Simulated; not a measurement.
# Ta2C: a trial structure relaxed, part 2 of 3

Aim: relax Ta2C from this start, anti-BaN2 type (C2/c, No. 15), and see where it ends.

DFT PBE, scalar-relativistic, plane waves, PAW. The steps go on from the part before.

## 3. Coarse relaxation

File input.yaml:

```yaml
crystal:
  lattice:
    - [3.3209599009, -2.0349760976, 0.0]
    - [3.3209599009, 2.0349760976, 0.0]
    - [-1.7205668979, 0.0, 6.4772905456]
  atoms:
    - { symbol: Ta, position: [0.1507, 0.4433, 0.0454] }
    - { symbol: Ta, position: [0.5567, 0.8493, 0.4546] }
    - { symbol: Ta, position: [0.8493, 0.5567, 0.9546] }
    - { symbol: Ta, position: [0.4433, 0.1507, 0.5454] }
    - { symbol: C, position: [0.7996, 0.2004, 0.25] }
    - { symbol: C, position: [0.2004, 0.7996, 0.75] }
basis:
  ecutwfc: 420
kpoints:
  mp_grid: { grid: [6, 6, 4] }
hamiltonian:
  xc: pbe
scf:
  occupations: { method: gaussian, width: 0.1 }
  lower_state_search: "off"
output:
  forces: true
  stress: true
  eigenvalues: true
relax:
  adjacent_minimum: "off"
  f_tol: 0.04
  max_steps: 70
  cell: { stress_tol: 0.4 }
```

On the command line:

```bash
$ dft run input.yaml --threads 1 --pin off --max-ram 2560MiB --backend cpu --events-out ev --progress --plain --runs-dir out
```

Output:

```text
Warning: RAYON_NUM_THREADS=1 ignored (pool sized by the plan → 1); use --threads N
Engine: dft, x86_64-unknown-linux-gnu
Pseudopotentials: kind: paw
Pseudopotential: Ta, paw, valence charge 13, recommended cutoff 420 eV (normal), Ta.paw
Pseudopotential: C, paw, valence charge 4, recommended cutoff 420 eV (normal), C.paw
Functional definition: PBE
  parameter kappa = 0.804
  parameter beta = 0.06672455060314922
  exchange = pbe_x(kappa = kappa, mu = beta*pi^2/3)
  correlation = pbe_c(beta = beta)
Crystal: 6 atoms, lattice volume = 87.548 Å³
Basis set: ecut = 420 eV, 1723 PW (Γ), exchange–correlation on 54×54×90 points (8 copies of the dense FFT grid, shifted against one another)
Bands: 36, of which v1, the nominal top of the filled ones, is band 30 counted from 1 (29 counted from 0)
Symmetry: 4 space group operations
Space group: C2/c (ITA 15), of the structure as read, at distance tolerance 4.4e-5 Å
k-points: 47 of 144
Non-local potential: Ta, projectors of the file, l = 0: 3, l = 1: 2, l = 2: 2, l = 3: 1
Non-local potential: C, projectors of the file, l = 0: 2, l = 1: 2, l = 2: 1
PAW form: soft (Blöchl's): semilocal exchange-correlation on the pseudo side does not see the compensation charge
PAW one-centre angular grid: Ta, 590 points (default); XC on 64 Gauss nodes
PAW one-centre angular grid: C, 110 points (default); XC on 64 Gauss nodes
Initial density: superposition of atomic densities (neutral atoms: chi_scale 0, normalization atom), corrected by the library's trained network
Initial wavefunctions: pseudopotential atomic-orbital guess
Functional: x = pbe(κ = 0.804, μ = 0.2195149727645171), c = pbe(β = 0.06672455060314922)
SCF iter   1: F=—  HF=-326633.109712 eV  |F-HF|=—  |Δ(HF+E_count)|=         —  Δρ=2.24e1  dr2=2.98e5  ethr=1.77e-3  ⟨swp⟩=93.0  Hψ=111790  notcnv=53  defer=823
preconditioner: auto → Resta (q_TF=auto, 2.562 Å⁻¹)  ε∞=1.1  [insulator: Δε(μ)=0.879 eV  Ē_g=54.463 eV  σ=0.100 eV  W_gap=1.00  n_scr=28 (ndim 8)  ℏωp=21.0 eV  f_vac=0.688  D(μ)=0.00/eV (n_scr^D=0)  ε∞_Penn≈1.1  vacuum switching on, ρ_ref=2.2e-1 e/Å³]
SCF iter   2: F=—  HF=-103252.848378 eV  |F-HF|=—  |Δ(HF+E_count)|=    2.23e5  Δρ=1.12e1  dr2=7.13e4  ethr=1.77e-3  ⟨swp⟩=46.0  Hψ=72103  notcnv=799  defer=282
preconditioner: auto → LDOS  [metal: Δε(μ)=0.023 eV  Ē_g=37.520 eV  σ=0.100 eV  W_gap=0.13  n_scr=28 (ndim 8)  ℏωp=30.7 eV  f_vac=0.663  D(μ)=1.40/eV (n_scr^D=2)  β→1.0]
SCF iter   3: F=—  HF=-45562.412123 eV  |F-HF|=—  |Δ(HF+E_count)|=    5.77e4  Δρ=2.57e0  dr2=8.51e3  ethr=1.77e-3  ⟨swp⟩=27.5  Hψ=46819  notcnv=0  defer=198
SCF iter   4: F=—  HF=-40358.531193 eV  |F-HF|=—  |Δ(HF+E_count)|=    5.20e3  Δρ=1.06e0  dr2=1.25e3  ethr=1.77e-3  ⟨swp⟩=18.0  Hψ=27110  notcnv=0  defer=104
SCF iter   5: F=—  HF=-39993.654262 eV  |F-HF|=—  |Δ(HF+E_count)|=    3.65e2  Δρ=4.88e-1  dr2=2.82e2  ethr=1.77e-3  ⟨swp⟩=14.1  Hψ=16352  notcnv=0  defer=90
SCF iter   6: F=—  HF=-39912.667836 eV  |F-HF|=—  |Δ(HF+E_count)|=    8.10e1  Δρ=2.10e-1  dr2=4.93e1  ethr=1.77e-3  ⟨swp⟩=12.6  Hψ=10869  notcnv=0  defer=72
SCF iter   7: F=—  HF=-39900.595718 eV  |F-HF|=—  |Δ(HF+E_count)|=    1.21e1  Δρ=6.38e-2  dr2=3.06e0  ethr=1.77e-3  ⟨swp⟩=7.5  Hψ=5303  notcnv=0  defer=66
SCF iter   8: F=—  HF=-39902.661637 eV  |F-HF|=—  |Δ(HF+E_count)|=    2.07e0  Δρ=7.63e-2  dr2=8.73e0  ethr=1.77e-3  ⟨swp⟩=6.8  Hψ=4763  notcnv=0  defer=60  recentre
SCF iter   9: F=—  HF=-39900.427417 eV  |F-HF|=—  |Δ(HF+E_count)|=    2.23e0  Δρ=2.96e-2  dr2=5.05e-1  ethr=1.77e-3  ⟨swp⟩=5.9  Hψ=3848  notcnv=0  defer=61
SCF iter  10: F=—  HF=-39900.553690 eV  |F-HF|=—  |Δ(HF+E_count)|=   1.26e-1  Δρ=9.93e-3  dr2=6.46e-2  ethr=8.42e-4  ⟨swp⟩=2.7  Hψ=2807  notcnv=0  defer=56
SCF iter  11: F=—  HF=-39900.588624 eV  |F-HF|=—  |Δ(HF+E_count)|=   3.49e-2  Δρ=5.35e-3  dr2=4.58e-2  ethr=1.08e-4  ⟨swp⟩=2.4  Hψ=2643  notcnv=0  defer=54
SCF iter  12: F=—  HF=-39900.581902 eV  |F-HF|=—  |Δ(HF+E_count)|=   6.72e-3  Δρ=1.55e-3  dr2=3.71e-3  ethr=7.64e-5  ⟨swp⟩=1.4  Hψ=1694  notcnv=0  defer=54
SCF iter  13: F=—  HF=-39900.581406 eV  |F-HF|=—  |Δ(HF+E_count)|=   4.96e-4  Δρ=2.29e-4  dr2=2.94e-5  ethr=6.19e-6  ⟨swp⟩=2.3  Hψ=2233  notcnv=0  defer=54
SCF iter  14: F=—  HF=-39900.581419 eV  |F-HF|=—  |Δ(HF+E_count)|=   1.32e-5  Δρ=1.51e-4  dr2=3.02e-5  ethr=4.91e-8  ⟨swp⟩=3.1  Hψ=3493  notcnv=0  defer=54
SCF iter  15: F=—  HF=-39900.581414 eV  |F-HF|=—  |Δ(HF+E_count)|=   4.88e-6  Δρ=3.61e-5  dr2=1.92e-6  ethr=4.91e-8  ⟨swp⟩=1.9  Hψ=1793  notcnv=0  defer=54
SCF iter  16: F=-39900.581414 eV  HF=-39900.581414 eV  |F-HF|=8.69e-9  |Δ(HF+E_count)|=   3.42e-7  Δρ=3.71e-6  dr2=1.31e-8  ethr=1.67e-10  ⟨swp⟩=16.3  Hψ=12681  notcnv=0
SCF 1 converged in 16 iterations: F = -39900.581414 eV  dr2 = 1.31e-8
relax step   1: F+E_penalty+E_count = -39900.58141370 eV  Δ(F+E_penalty+E_count) = +0.000e0 eV  max|allowed force component| = 5.151e2 eV/Å  Δτ_max = 0.0000 Å  P = +953.389 GPa  Ω = 87.548 Å³  (16 SCF iters, dr2 threshold 1.00e-7 eV, accepted)
[... from here on, the SCF cycles and remarks between the steps are left out ...]
relax step   2: F+E_penalty+E_count = -40173.26199161 eV  Δ(F+E_penalty+E_count) = -2.727e2 eV  max|allowed force component| = 8.777e1 eV/Å  Δτ_max = 0.1950 Å  P = +210.791 GPa  Ω = 89.527 Å³  energy of the carried Pulay correction = -7.113e-3 eV  (8 SCF iters, dr2 threshold 6.00e-7 eV, accepted)
relax step   3: F+E_penalty+E_count = -40192.21617736 eV  Δ(F+E_penalty+E_count) = -1.895e1 eV  max|allowed force component| = 5.326e1 eV/Å  Δτ_max = 0.0530 Å  P = +118.187 GPa  Ω = 95.026 Å³  energy of the carried Pulay correction = -2.607e-2 eV  (7 SCF iters, dr2 threshold 6.00e-7 eV, accepted)
relax step   4: F+E_penalty+E_count = -40210.64767994 eV  Δ(F+E_penalty+E_count) = -1.843e1 eV  max|allowed force component| = 2.194e1 eV/Å  Δτ_max = 0.1474 Å  P = +31.700 GPa  Ω = 97.819 Å³  energy of the carried Pulay correction = -3.527e-2 eV  (7 SCF iters, dr2 threshold 6.00e-7 eV, accepted)
relax step   5: F+E_penalty+E_count = -40219.19141960 eV  Δ(F+E_penalty+E_count) = -8.544e0 eV  max|allowed force component| = 8.680e0 eV/Å  Δτ_max = 0.1611 Å  P = -3.150 GPa  Ω = 99.648 Å³  energy of the carried Pulay correction = -4.114e-2 eV  (7 SCF iters, dr2 threshold 6.00e-7 eV, accepted)
relax step   6: F+E_penalty+E_count = -40224.08234679 eV  Δ(F+E_penalty+E_count) = -4.891e0 eV  max|allowed force component| = 2.926e0 eV/Å  Δτ_max = 0.1581 Å  P = -14.950 GPa  Ω = 98.861 Å³  energy of the carried Pulay correction = -3.863e-2 eV  (6 SCF iters, dr2 threshold 6.00e-7 eV, accepted)
relax step   7: F+E_penalty+E_count = -40226.34463575 eV  Δ(F+E_penalty+E_count) = -2.262e0 eV  max|allowed force component| = 1.381e0 eV/Å  Δτ_max = 0.1046 Å  P = -13.729 GPa  Ω = 95.257 Å³  energy of the carried Pulay correction = -2.684e-2 eV  (6 SCF iters, dr2 threshold 6.00e-7 eV, accepted)
relax step   8: F+E_penalty+E_count = -40227.79186557 eV  Δ(F+E_penalty+E_count) = -1.447e0 eV  max|allowed force component| = 1.633e0 eV/Å  Δτ_max = 0.0578 Å  P = -8.266 GPa  Ω = 90.568 Å³  energy of the carried Pulay correction = -1.079e-2 eV  (6 SCF iters, dr2 threshold 6.00e-7 eV, accepted)
relax step   9: F+E_penalty+E_count = -40228.71265589 eV  Δ(F+E_penalty+E_count) = -9.208e-1 eV  max|allowed force component| = 8.834e-1 eV/Å  Δτ_max = 0.0655 Å  P = -0.062 GPa  Ω = 85.989 Å³  energy of the carried Pulay correction = +5.718e-3 eV  (6 SCF iters, dr2 threshold 6.00e-7 eV, accepted)
relax step  10: F+E_penalty+E_count = -40229.06146077 eV  Δ(F+E_penalty+E_count) = -3.488e-1 eV  max|allowed force component| = 4.921e-1 eV/Å  Δτ_max = 0.0958 Å  P = +10.265 GPa  Ω = 82.439 Å³  energy of the carried Pulay correction = +1.913e-2 eV  (6 SCF iters, dr2 threshold 6.00e-7 eV, accepted)
relax step  11: F+E_penalty+E_count = -40229.49071885 eV  Δ(F+E_penalty+E_count) = -4.293e-1 eV  max|allowed force component| = 2.190e-1 eV/Å  Δτ_max = 0.1659 Å  P = +5.827 GPa  Ω = 84.759 Å³  energy of the carried Pulay correction = +1.030e-2 eV  (6 SCF iters, dr2 threshold 6.00e-7 eV, accepted)
relax step  12: F+E_penalty+E_count = -40229.60062891 eV  Δ(F+E_penalty+E_count) = -1.099e-1 eV  max|allowed force component| = 4.393e-1 eV/Å  Δτ_max = 0.0897 Å  P = +1.157 GPa  Ω = 86.710 Å³  energy of the carried Pulay correction = +3.061e-3 eV  (6 SCF iters, dr2 threshold 6.00e-7 eV, accepted)
relax step  13: F+E_penalty+E_count = -40229.63946465 eV  Δ(F+E_penalty+E_count) = -3.884e-2 eV  max|allowed force component| = 1.575e-1 eV/Å  Δτ_max = 0.0280 Å  P = -1.845 GPa  Ω = 88.126 Å³  energy of the carried Pulay correction = -2.093e-3 eV  (6 SCF iters, dr2 threshold 6.00e-7 eV, accepted)
relax step  14: F+E_penalty+E_count = -40229.81833743 eV  Δ(F+E_penalty+E_count) = -1.789e-1 eV  max|allowed force component| = 5.497e-1 eV/Å  Δτ_max = 0.0981 Å  P = +0.292 GPa  Ω = 87.899 Å³  energy of the carried Pulay correction = -1.272e-3 eV  (6 SCF iters, dr2 threshold 6.00e-7 eV, accepted)
relax step  15: F+E_penalty+E_count = -40229.86148186 eV  Δ(F+E_penalty+E_count) = -4.314e-2 eV  max|allowed force component| = 7.371e-1 eV/Å  Δτ_max = 0.1000 Å  P = -1.524 GPa  Ω = 89.431 Å³  energy of the carried Pulay correction = -6.771e-3 eV  (6 SCF iters, dr2 threshold 6.00e-7 eV, accepted)
relax step  16: F+E_penalty+E_count = -40229.98403040 eV  Δ(F+E_penalty+E_count) = -1.225e-1 eV  max|allowed force component| = 2.961e-1 eV/Å  Δτ_max = 0.0466 Å  P = +0.463 GPa  Ω = 87.917 Å³  energy of the carried Pulay correction = -1.340e-3 eV  (6 SCF iters, dr2 threshold 6.00e-7 eV, accepted)
relax step  17: F+E_penalty+E_count = -40230.04140178 eV  Δ(F+E_penalty+E_count) = -5.737e-2 eV  max|allowed force component| = 2.110e-1 eV/Å  Δτ_max = 0.0166 Å  P = +0.212 GPa  Ω = 87.957 Å³  energy of the carried Pulay correction = -1.483e-3 eV  (5 SCF iters, dr2 threshold 6.00e-7 eV, accepted)
relax step  18: F+E_penalty+E_count = -40230.17577465 eV  Δ(F+E_penalty+E_count) = -1.344e-1 eV  max|allowed force component| = 6.080e-1 eV/Å  Δτ_max = 0.0574 Å  P = +1.524 GPa  Ω = 87.021 Å³  energy of the carried Pulay correction = +1.920e-3 eV  (6 SCF iters, dr2 threshold 6.00e-7 eV, accepted)
relax step  19: F+E_penalty+E_count = -40230.32930675 eV  Δ(F+E_penalty+E_count) = -1.535e-1 eV  max|allowed force component| = 6.361e-1 eV/Å  Δτ_max = 0.0788 Å  P = -1.213 GPa  Ω = 86.188 Å³  energy of the carried Pulay correction = +4.983e-3 eV  (6 SCF iters, dr2 threshold 6.00e-7 eV, accepted)
relax step  20: F+E_penalty+E_count = -40230.41202756 eV  Δ(F+E_penalty+E_count) = -8.272e-2 eV  max|allowed force component| = 2.232e-1 eV/Å  Δτ_max = 0.0755 Å  P = +1.783 GPa  Ω = 82.747 Å³  energy of the carried Pulay correction = +1.794e-2 eV  (6 SCF iters, dr2 threshold 6.00e-7 eV, accepted)
relax step  21: F+E_penalty+E_count = -40230.43840351 eV  Δ(F+E_penalty+E_count) = -2.638e-2 eV  max|allowed force component| = 1.692e-1 eV/Å  Δτ_max = 0.0270 Å  P = +0.262 GPa  Ω = 83.320 Å³  energy of the carried Pulay correction = +1.575e-2 eV  (5 SCF iters, dr2 threshold 6.00e-7 eV, accepted)
relax step  22: F+E_penalty+E_count = -40230.44490288 eV  Δ(F+E_penalty+E_count) = -6.499e-3 eV  max|allowed force component| = 5.639e-2 eV/Å  Δτ_max = 0.0181 Å  P = -0.197 GPa  Ω = 83.665 Å³  energy of the carried Pulay correction = +1.443e-2 eV  (5 SCF iters, dr2 threshold 6.00e-7 eV, accepted)
relax step  23: F+E_penalty+E_count = -40230.44551836 eV  Δ(F+E_penalty+E_count) = -6.155e-4 eV  max|allowed force component| = 1.763e-2 eV/Å  Δτ_max = 0.0069 Å  P = -0.014 GPa  Ω = 83.698 Å³  energy of the carried Pulay correction = +1.431e-2 eV  (4 SCF iters, dr2 threshold 6.00e-7 eV, accepted)
relax step  24: F+E_penalty+E_count = -40230.62592284 eV  Δ(F+E_penalty+E_count) = -1.804e-1 eV  max|allowed force component| = 1.503e-2 eV/Å  Δτ_max = 0.0000 Å  P = +1.251 GPa  Ω = 83.698 Å³  stress off target by 3.37e0 GPa  SCF on the basis re-selected at this cell (its energy is not comparable with the rows above)  (6 SCF iters)
relax step  25: F+E_penalty+E_count = -40230.66496025 eV  Δ(F+E_penalty+E_count) = -3.904e-2 eV  max|allowed force component| = 1.786e-1 eV/Å  Δτ_max = 0.0373 Å  P = -0.053 GPa  Ω = 83.147 Å³  energy of the carried Pulay correction = +6.332e-4 eV  (6 SCF iters, dr2 threshold 6.00e-7 eV, accepted)
relax step  26: F+E_penalty+E_count = -40230.85133231 eV  Δ(F+E_penalty+E_count) = -1.864e-1 eV  max|allowed force component| = 5.530e-1 eV/Å  Δτ_max = 0.0792 Å  P = +0.747 GPa  Ω = 80.666 Å³  energy of the carried Pulay correction = +3.410e-3 eV  (6 SCF iters, dr2 threshold 6.00e-7 eV, accepted)
relax step  27: F+E_penalty+E_count = -40231.28366413 eV  Δ(F+E_penalty+E_count) = -4.323e-1 eV  max|allowed force component| = 7.782e-1 eV/Å  Δτ_max = 0.1298 Å  P = +4.901 GPa  Ω = 77.631 Å³  energy of the carried Pulay correction = +6.938e-3 eV  (6 SCF iters, dr2 threshold 6.00e-7 eV, accepted)
relax step  28: F+E_penalty+E_count = -40230.75777290 eV  Δ(F+E_penalty+E_count) = +5.259e-1 eV  max|allowed force component| = 1.825e0 eV/Å  Δτ_max = 0.1950 Å  P = +10.714 GPa  Ω = 76.758 Å³  energy of the carried Pulay correction = +8.112e-3 eV  (6 SCF iters, dr2 threshold 6.00e-7 eV, rejected (line search))
relax step  29: F+E_penalty+E_count = -40231.51495093 eV  Δ(F+E_penalty+E_count) = -2.313e-1 eV  max|allowed force component| = 2.541e-1 eV/Å  Δτ_max = 0.0542 Å  P = +1.988 GPa  Ω = 77.979 Å³  energy of the carried Pulay correction = +6.561e-3 eV  (7 SCF iters, accepted)
relax step  30: F+E_penalty+E_count = -40231.53863458 eV  Δ(F+E_penalty+E_count) = -2.368e-2 eV  max|allowed force component| = 6.772e-2 eV/Å  Δτ_max = 0.0280 Å  P = -0.853 GPa  Ω = 78.766 Å³  energy of the carried Pulay correction = +5.673e-3 eV  (5 SCF iters, dr2 threshold 6.00e-7 eV, accepted)
relax step  31: F+E_penalty+E_count = -40231.54038974 eV  Δ(F+E_penalty+E_count) = -1.755e-3 eV  max|allowed force component| = 3.584e-2 eV/Å  Δτ_max = 0.0072 Å  P = +0.674 GPa  Ω = 78.332 Å³  energy of the carried Pulay correction = +6.155e-3 eV  (5 SCF iters, dr2 threshold 6.00e-7 eV, accepted)
relax step  32: F+E_penalty+E_count = -40231.54068808 eV  Δ(F+E_penalty+E_count) = -2.983e-4 eV  max|allowed force component| = 2.661e-2 eV/Å  Δτ_max = 0.0048 Å  P = -0.216 GPa  Ω = 78.573 Å³  energy of the carried Pulay correction = +5.886e-3 eV  (4 SCF iters, dr2 threshold 6.00e-7 eV, accepted)
relax step  33: F+E_penalty+E_count = -40231.54117652 eV  Δ(F+E_penalty+E_count) = -4.884e-4 eV  max|allowed force component| = 8.008e-3 eV/Å  Δτ_max = 0.0021 Å  P = +0.016 GPa  Ω = 78.509 Å³  energy of the carried Pulay correction = +5.956e-3 eV  (4 SCF iters, dr2 threshold 6.00e-7 eV, accepted)
relax step  34: F+E_penalty+E_count = -40231.54615259 eV  Δ(F+E_penalty+E_count) = -4.976e-3 eV  max|allowed force component| = 7.883e-3 eV/Å  Δτ_max = 0.0000 Å  P = +0.064 GPa  Ω = 78.509 Å³  stress off target by 1.88e-1 GPa  SCF on the basis re-selected at this cell (its energy is not comparable with the rows above)  (4 SCF iters)
basis re-selected at this cell: Δ(F+E_penalty+E_count) = -4.976e-3 eV, ΔP = +0.048 GPa vs the last step (what re-selecting the basis moved, of the pressure what is left beyond the Pulay correction that the steps carried, after the strain that the cell walked since its last selection, with what the two solves' SCF thresholds leave and, on support functions, any second-order correction that the steps lacked; it is no measure of the basis error at this ecutwfc). The dense FFT grid was sized anew with the basis: this SCF ran on 32×32×40 points, the steps before it on 30×30×40, so part of this shift can come from that change (see relax.cell in the input reference). This SCF's stress stands 1.88e-1 GPa from its target on what of the cell is left free (relax.cell.stress_tol is 4.00e-1 GPa) and its largest allowed force component is 7.88e-3 eV/Å (relax.f_tol is 4.00e-2 eV/Å): within both
SCF converged after 4 iterations
Free energy (F): -40231.546153 eV
Harris-Foulkes:  -40231.546153 eV  (|F-HF|=8.59e-9)
Internal energy: -40231.528967 eV  (E = F + TS)
E sigma→0 (E₀):  -40231.537560 eV
Entropy (-TS):   -0.017185 eV (-2.864 meV/atom)
Fermi energy:    19.893865 eV
--- Per-component energies (eV) ---
  E_band       = -298.795030
  E_kinetic    = 1643.019413
  E_local      = -2108.855241  (includes V_loc(G=0)·N_el)
  E_nonlocal   = 111.712669
  E_hartree    = 730.172359
  E_xc         = -972.542335
  E_vxc        = -938.915675  (∫ρ·V_xc dr)
  E_paw        = -33785.248847  (= ΣΔE_a)
  E_vpaw       = -466.101633  (= ΣTr[D̂ρ^β])
  E_aug_tail   = 0.000500  (compensation charges beyond the density's cutoff)
  E_ewald      = -5849.787485
  E_smearing   = -0.017185  (= −TS)
  E_closure    = 0.000000  (closes the sum)
  Σ components = -40231.546153   (vs F -40231.546153, Δ=0.00e0)
--- Forces (eV/Å), atoms counted from 1 ---
  atom   1  Ta    -0.00223518    -0.00130885    -0.00201747
  atom   2  Ta     0.00223518    -0.00130885     0.00201747
  atom   3  Ta     0.00223518     0.00130885     0.00201747
  atom   4  Ta    -0.00223518     0.00130885    -0.00201747
  atom   5  C     -0.00000000    -0.00788318    -0.00000000
  atom   6  C      0.00000000     0.00788318     0.00000000
  max |Σ_I F_I| component: 0.00e0 eV/Å
--- Stress (GPa, compression-positive) ---
        0.075956      -0.000000      -0.055279
       -0.000000       0.187705      -0.000000
       -0.055279      -0.000000      -0.071569
  P = ⅓ Tr σ = 0.0640 GPa (0.640 kbar)
--- Band table (eV; the first three rows and the last of 47) ---
  k-point 0: bands = ["-47.9222", "-47.8082", "-47.7607", "-47.7605", "-14.9253", "-14.8065", "-14.8054", "-14.7299", "-14.7279", "-14.6820", "-14.3699", "-14.2063", "-14.0775", "-14.0374", "-13.8104", "-13.8048", "6.2703", "8.8466", "14.3200", "15.0029", "15.5913", "15.5930", "16.0812", "16.2721", "16.2724", "17.4042", "17.4090", "18.5040", "18.5414", "19.6287", "21.1995", "21.3469", "22.6441", "22.6480", "22.7754", "23.2543"]
[... 3 lines left out ...]
--- Relaxed structure (32 steps of the walk, 31 accepted, 2 SCFs on fresh bases) ---
  F+E_penalty+E_count = -40231.54615259 eV   max|allowed force component| = 7.883e-3 eV/Å   (the final SCF, on the basis selected at the relaxed cell)
  cell:  # Å, volume = 78.5094 Å³
    - [3.6961950299968818, -2.7663487292568303, -0.6995500074289916]
    - [3.6961950299968818, 2.7663487292568303, -0.6995500074289919]
    - [-3.2793950517553356, -4.47979367522949e-16, 4.459770832953975]
  atoms:
    - { symbol: Ta, position: [0.17470006255415882, 0.3249479522319792, 0.17478213040942092] }
    - { symbol: Ta, position: [0.6750520477680209, 0.825299937445841, 0.32521786959057936] }
    - { symbol: Ta, position: [0.8252999374458412, 0.6750520477680209, 0.8252178695905793] }
    - { symbol: Ta, position: [0.32494795223197925, 0.17470006255415899, 0.6747821304094208] }
    - { symbol: C, position: [0.7483411018162633, 0.2516588981837369, 0.25000000000000006] }
    - { symbol: C, position: [0.2516588981837369, 0.7483411018162632, 0.7500000000000001] }
```

Run time: 2.5 min. Hardware: 1 thread of Intel Xeon 6975P-C (Granite Rapids), shared host; peak memory 0.5 GiB.

Step by step:

| step | E - E(step 1) (eV/cell) | largest force component (eV/Å) | pressure (GPa) | volume (Å³) |
| --- | --- | --- | --- | --- |
| 1 | 0.0000 | 515.1488 | 953.39 | 87.55 |
| 2 | -272.6806 | 87.7722 | 210.79 | 89.53 |
| 3 | -291.6348 | 53.2634 | 118.19 | 95.03 |
| 4 | -310.0663 | 21.9396 | 31.70 | 97.82 |
| 5 | -318.6100 | 8.6800 | -3.15 | 99.65 |
| 6 | -323.5009 | 2.9256 | -14.95 | 98.86 |
| 7 | -325.7632 | 1.3807 | -13.73 | 95.26 |
| 8 | -327.2105 | 1.6326 | -8.27 | 90.57 |
| 9 | -328.1312 | 0.8834 | -0.06 | 85.99 |
| 10 | -328.4800 | 0.4920 | 10.26 | 82.44 |
| 11 | -328.9093 | 0.2190 | 5.83 | 84.76 |
| 12 | -329.0192 | 0.4393 | 1.16 | 86.71 |
| 13 | -329.0581 | 0.1575 | -1.85 | 88.13 |
| 14 | -329.2369 | 0.5497 | 0.29 | 87.90 |
| 15 | -329.2801 | 0.7371 | -1.52 | 89.43 |
| 16 | -329.4026 | 0.2961 | 0.46 | 87.92 |
| 17 | -329.4600 | 0.2110 | 0.21 | 87.96 |
| 18 | -329.5944 | 0.6080 | 1.52 | 87.02 |
| 19 | -329.7479 | 0.6361 | -1.21 | 86.19 |
| 20 | -329.8306 | 0.2232 | 1.78 | 82.75 |
| 21 | -329.8570 | 0.1692 | 0.26 | 83.32 |
| 22 | -329.8635 | 0.0564 | -0.20 | 83.67 |
| 23 | -329.8641 | 0.0176 | -0.01 | 83.70 |
| 24 | -330.0445 | 0.0150 | 1.25 | 83.70 |
| 25 | -330.0835 | 0.1786 | -0.05 | 83.15 |
| 26 | -330.2699 | 0.5530 | 0.75 | 80.67 |
| 27 | -330.7023 | 0.7782 | 4.90 | 77.63 |
| 28 | -330.1764 | 1.8248 | 10.71 | 76.76 |
| 29 | -330.9335 | 0.2541 | 1.99 | 77.98 |
| 30 | -330.9572 | 0.0677 | -0.85 | 78.77 |
| 31 | -330.9590 | 0.0358 | 0.67 | 78.33 |
| 32 | -330.9593 | 0.0266 | -0.22 | 78.57 |
| 33 | -330.9598 | 0.0080 | 0.02 | 78.51 |
| 34 | -330.9647 | 0.0079 | 0.06 | 78.51 |

Step 1 is the start. Steps 24, 34 each repeat the geometry before them on a plane-wave basis chosen anew, so the energy can jump there without any move. Step 28 was tried and not accepted.

Lengths and angles in the start's conventional setting:

|  | before | after | change |
| --- | --- | --- | --- |
| a (Å) | 6.642 | 7.524 | +13.3 % |
| b (Å) | 4.070 | 5.533 | +35.9 % |
| c (Å) | 6.702 | 5.536 | -17.4 % |
| β (°) | 104.88 | 137.05 | +30.7 % |
| volume (Å³/atom) | 14.59 | 13.08 | -10.3 % |
| shortest distance (Å) | 1.130 | 2.402 | +112.6 % |
| space group (0.01 Å) | C2/c | C2/c | same |

The run keeps the 4 symmetry operations of the start, so it could not have lowered the symmetry.

(Continued in part 3 of 3.)
